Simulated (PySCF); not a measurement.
# CH4BClO: NMR shifts at several levels of theory, part 2 of 2

PySCF 2.14.0. Atoms count from 0.

## Step 10: NMR shieldings: LC-wPBE/pcSseg-2

What the job is given:

```
{"job": {"kind": "nmr", "xc": "LC-wPBE", "basis": "pcSseg-2", "pop": false}, "charge": 0, "multiplicity": 1}
C     -0.509039     0.383256     0.821417
B      0.949240     0.962109     0.832593
O      2.065200     0.257046     0.565215
Cl     1.207372     2.669932     1.237504
H     -1.162702     0.998086     0.183205
H     -0.573734    -0.662644     0.483608
H     -0.933729     0.441986     1.837272
H      1.877586    -0.661071     0.344244
```

With the program's defaults for keys left out, this is: GIAO LC-wPBE/pcSseg-2 NMR shielding, non-relativistic, gas phase.

Output:

```text
coarse grid: 7368 points
cycle   1  E = -600.6693554838  dE =  4.554e-01  |g| = 6.639e-01  |ddm| = 1.758e+00
cycle   2  E = -600.6830107869  dE = -1.366e-02  |g| = 6.909e-01  |ddm| = 6.054e-01
cycle   3  E = -600.7585222451  dE = -7.551e-02  |g| = 6.090e-02  |ddm| = 2.766e-01
cycle   4  E = -600.7593622452  dE = -8.400e-04  |g| = 2.426e-02  |ddm| = 5.543e-02
cycle   5  E = -600.7595000917  dE = -1.378e-04  |g| = 5.339e-03  |ddm| = 2.161e-02
cycle   6  E = -600.7595097040  dE = -9.612e-06  |g| = 1.052e-03  |ddm| = 7.929e-03
final grid: 66864 points
cycle   7  E = -600.7673646293  dE = -1.051e-04  |g| = 4.796e-03  |ddm| = 2.874e-02
cycle   8  E = -600.7673664696  dE = -1.840e-06  |g| = 2.108e-03  |ddm| = 2.829e-03
cycle   9  E = -600.7673672995  dE = -8.300e-07  |g| = 5.554e-04  |ddm| = 1.400e-03
cycle  10  E = -600.7673673655  dE = -6.599e-08  |g| = 1.788e-04  |ddm| = 3.335e-04
cycle  11  E = -600.7673673711  dE = -5.592e-09  |g| = 7.012e-05  |ddm| = 1.216e-04
cycle  12  E = -600.7673673722  dE = -1.077e-09  |g| = 1.243e-05  |ddm| = 5.316e-05
cycle  13  E = -600.7673673723  dE = -9.777e-11  |g| = 3.656e-06  |ddm| = 2.905e-05
converged SCF energy = -600.7673673723

GIAO shielding tensors (ppm)
atom      isotropic    diamagn.    paramagn.     s11        s22        s33       span
  0 C      180.266     245.326     -65.060    169.417    171.919    199.462     30.045
  1 B       52.016     193.131    -141.115     17.086     52.947     86.013     68.927
  2 O      156.873     385.090    -228.217      7.523    197.665    265.429    257.906
  3 Cl     816.801    1146.876    -330.075    575.145    898.273    976.984    401.839
  4 H       30.366      30.352       0.013     26.178     29.239     35.680      9.502
  5 H       31.129      32.383      -1.254     26.872     28.970     37.544     10.671
  6 H       30.410      29.082       1.328     26.487     28.929     35.813      9.326
  7 H       26.181      32.787      -6.606     21.003     23.675     33.864     12.862
```

Run time: 30 s. Hardware: 1 thread of Arm Neoverse V2, shared host; peak memory 0.83 GiB.

Key values: δ C0 8.0, B1 46.9, O2 175.8, Cl3 128, H7 5.14, H4 0.68 ppm (means over like atoms).

## Step 11: Shielding tensors: PBE0/STO-3G

Settings changed since step 10:

```diff
@@ -1,2 +1,2 @@
-{"job": {"kind": "nmr", "xc": "LC-wPBE", "basis": "pcSseg-2", "pop": false}, "charge": 0, "multiplicity": 1}
+{"job": {"kind": "nmr", "xc": "PBE0", "basis": "STO-3G", "pop": true}, "charge": 0, "multiplicity": 1}
 C     -0.509039     0.383256     0.821417
```

With the program's defaults for keys left out, this is: GIAO PBE0/STO-3G NMR shielding, non-relativistic, gas phase.

Output:

```text
coarse grid: 7368 points
cycle   1  E = -593.7147366323  dE =  1.216e-01  |g| = 5.109e-01  |ddm| = 3.350e+00
cycle   2  E = -593.6402997997  dE =  7.444e-02  |g| = 7.835e-01  |ddm| = 1.529e+00
cycle   3  E = -593.8077065220  dE = -1.674e-01  |g| = 6.771e-02  |ddm| = 8.963e-01
cycle   4  E = -593.8093916937  dE = -1.685e-03  |g| = 1.886e-02  |ddm| = 1.399e-01
cycle   5  E = -593.8095028135  dE = -1.111e-04  |g| = 2.013e-03  |ddm| = 2.660e-02
cycle   6  E = -593.8095043707  dE = -1.557e-06  |g| = 3.908e-04  |ddm| = 3.914e-03
final grid: 66864 points
cycle   7  E = -593.7749198672  dE = -2.893e-06  |g| = 5.774e-03  |ddm| = 1.588e-02
cycle   8  E = -593.7749139852  dE =  5.882e-06  |g| = 7.327e-03  |ddm| = 1.583e-02
cycle   9  E = -593.7749301287  dE = -1.614e-05  |g| = 4.237e-04  |ddm| = 8.913e-03
cycle  10  E = -593.7749301885  dE = -5.979e-08  |g| = 2.217e-05  |ddm| = 6.342e-04
cycle  11  E = -593.7749301887  dE = -1.891e-10  |g| = 7.234e-06  |ddm| = 4.977e-05
converged SCF energy = -593.7749301887

GIAO shielding tensors (ppm)
atom      isotropic    diamagn.    paramagn.     s11        s22        s33       span
  0 C      223.561     245.517     -21.956    216.362    223.374    230.947     14.585
  1 B       87.752     199.535    -111.782     63.724     84.951    114.582     50.858
  2 O      220.437     375.912    -155.475     35.686    252.217    373.408    337.722
  3 Cl    1028.561    1127.893     -99.331    893.808    999.770   1192.106    298.298
  4 H       31.640      30.457       1.183     26.620     29.706     38.594     11.973
  5 H       32.279      31.851       0.427     27.979     29.625     39.232     11.252
  6 H       31.744      29.480       2.264     26.926     29.457     38.848     11.923
  7 H       26.437      29.707      -3.269     23.927     25.179     30.206      6.279
```

Wall time 1.5 s (1 thread of Arm Neoverse V2, shared host); peak memory 0.43 GiB.

This run: δ C0 11.1, B1 41.0, O2 121.3, Cl3 -3, H7 6.17, H4 0.72 ppm (means over like atoms).

## Step 12: Nuclear shieldings: PBE0/6-31G

Settings changed since step 11:

```diff
@@ -1,2 +1,2 @@
-{"job": {"kind": "nmr", "xc": "PBE0", "basis": "STO-3G", "pop": true}, "charge": 0, "multiplicity": 1}
+{"job": {"kind": "nmr", "xc": "PBE0", "basis": "6-31G", "pop": true}, "charge": 0, "multiplicity": 1}
 C     -0.509039     0.383256     0.821417
```

Level: GIAO PBE0/6-31G NMR shielding, non-relativistic, gas phase.

Output:

```text
coarse grid: 7368 points
cycle   1  E = -600.4381127073  dE =  4.205e-01  |g| = 6.478e-01  |ddm| = 2.544e+00
cycle   2  E = -600.3461795279  dE =  9.193e-02  |g| = 9.634e-01  |ddm| = 1.369e+00
cycle   3  E = -600.5272005800  dE = -1.810e-01  |g| = 1.134e-01  |ddm| = 8.393e-01
cycle   4  E = -600.5303994135  dE = -3.199e-03  |g| = 2.111e-02  |ddm| = 1.390e-01
cycle   5  E = -600.5305093301  dE = -1.099e-04  |g| = 3.956e-03  |ddm| = 2.186e-02
cycle   6  E = -600.5305142871  dE = -4.957e-06  |g| = 8.002e-04  |ddm| = 6.440e-03
final grid: 66864 points
cycle   7  E = -600.4951987525  dE = -6.729e-06  |g| = 6.506e-03  |ddm| = 1.467e-02
cycle   8  E = -600.4951910885  dE =  7.664e-06  |g| = 8.984e-03  |ddm| = 1.333e-02
cycle   9  E = -600.4952091001  dE = -1.801e-05  |g| = 9.973e-04  |ddm| = 7.688e-03
cycle  10  E = -600.4952093071  dE = -2.070e-07  |g| = 8.179e-05  |ddm| = 8.538e-04
cycle  11  E = -600.4952093089  dE = -1.794e-09  |g| = 3.104e-05  |ddm| = 1.586e-04
cycle  12  E = -600.4952093092  dE = -2.960e-10  |g| = 4.427e-06  |ddm| = 5.085e-05
converged SCF energy = -600.4952093092

GIAO shielding tensors (ppm)
atom      isotropic    diamagn.    paramagn.     s11        s22        s33       span
  0 C      190.457     252.369     -61.912    180.115    183.131    208.124     28.009
  1 B       72.227     195.509    -123.282     42.952     71.820    101.909     58.957
  2 O      148.976     395.297    -246.321     -7.814    188.492    266.250    274.064
  3 Cl     827.247    1145.670    -318.423    578.750    940.312    962.677    383.928
  4 H       31.537      30.146       1.392     27.432     30.200     36.980      9.548
  5 H       32.614      31.583       1.031     28.656     30.378     38.807     10.150
  6 H       31.598      29.714       1.885     27.762     29.976     37.058      9.296
  7 H       27.294      30.891      -3.598     23.333     24.893     33.655     10.323
```

Wall time 2.9 s (1 thread of Arm Neoverse V2, shared host); peak memory 0.43 GiB.

This run: δ C0 9.1, B1 40.9, O2 169.5, Cl3 104, H7 5.32, H4 0.70 ppm (means over like atoms).

## Step 13: Side by side: NMR shifts

Shifts (ppm), means over like atoms, with basis size and wall time:

```csv
run,C0,H7,H4,B1,O2,Cl3,functions,time
PBE0/pcSseg-2,7.7,5.08,0.67,46.0,182.0,138,207,15 s
mPW1PW91/pcSseg-2,7.7,5.06,0.66,46.1,180.4,135,207,14 s
WP04/pcSseg-2,7.7,4.98,0.67,48.2,161.5,101,207,16 s
B97-2/pcSseg-2,7.5,4.97,0.66,44.6,174.1,125,207,14 s
BHandHLYP/pcSseg-2,7.5,4.94,0.67,47.4,167.9,113,207,17 s
CAM-B3LYP/pcSseg-2,7.3,5.07,0.68,47.8,180.1,132,207,23 s
wB97X-D/pcSseg-2,7.5,4.97,0.65,45.4,173.7,124,207,22 s
LC-wPBE/pcSseg-2,8.0,5.14,0.68,46.9,175.8,128,207,30 s
PBE0/STO-3G,11.1,6.17,0.72,41.0,121.3,-3,28,1.5 s
PBE0/6-31G,9.1,5.32,0.70,40.9,169.5,104,48,2.9 s
```

## Step 14: What came out

This closing draws on all 2 parts.

```
                                                              quantity                                             value
                                                           point group                                                C1
                                  rotational constants (main isotopes)                              8.71, 4.54, 3.04 GHz
                                13C shifts against TMS (PBE0/pcSseg-2)                                           7.7 ppm
1H shifts against TMS (PBE0/pcSseg-2, means over atoms taken as alike)                                    5.08, 0.67 ppm
                           11B shifts against BF3·OEt2 (PBE0/pcSseg-2)                                          46.0 ppm
                                17O shifts against H2O (PBE0/pcSseg-2)                                         182.0 ppm
                               35Cl shifts against HCl (PBE0/pcSseg-2)                                           138 ppm
                                             range of the shift of Cl3                                     -3 to 138 ppm
                                         property runs in this session  10, of which 0 failed and 1 gave unsound results
```

**Reading.** Single values in the summary come from the first run of each kind that ended normally (PBE0/pcSseg-2), which need not be the best level. The optimisation took 9 steps and gained 0.103 eV; among the close pairs (by a distance rule), C0–H5 changed most, from 1.063 to 1.101 Å. At PBE0/pcSseg-2: Shielding is most anisotropic at Cl3 (span 403 ppm, paramagnetic term -344 ppm). Across the 10 runs the shift of Cl3 moves most, between -3 (PBE0/STO-3G) and 138 ppm (PBE0/pcSseg-2). A minimal basis is unusable for shieldings, so that end is no result.
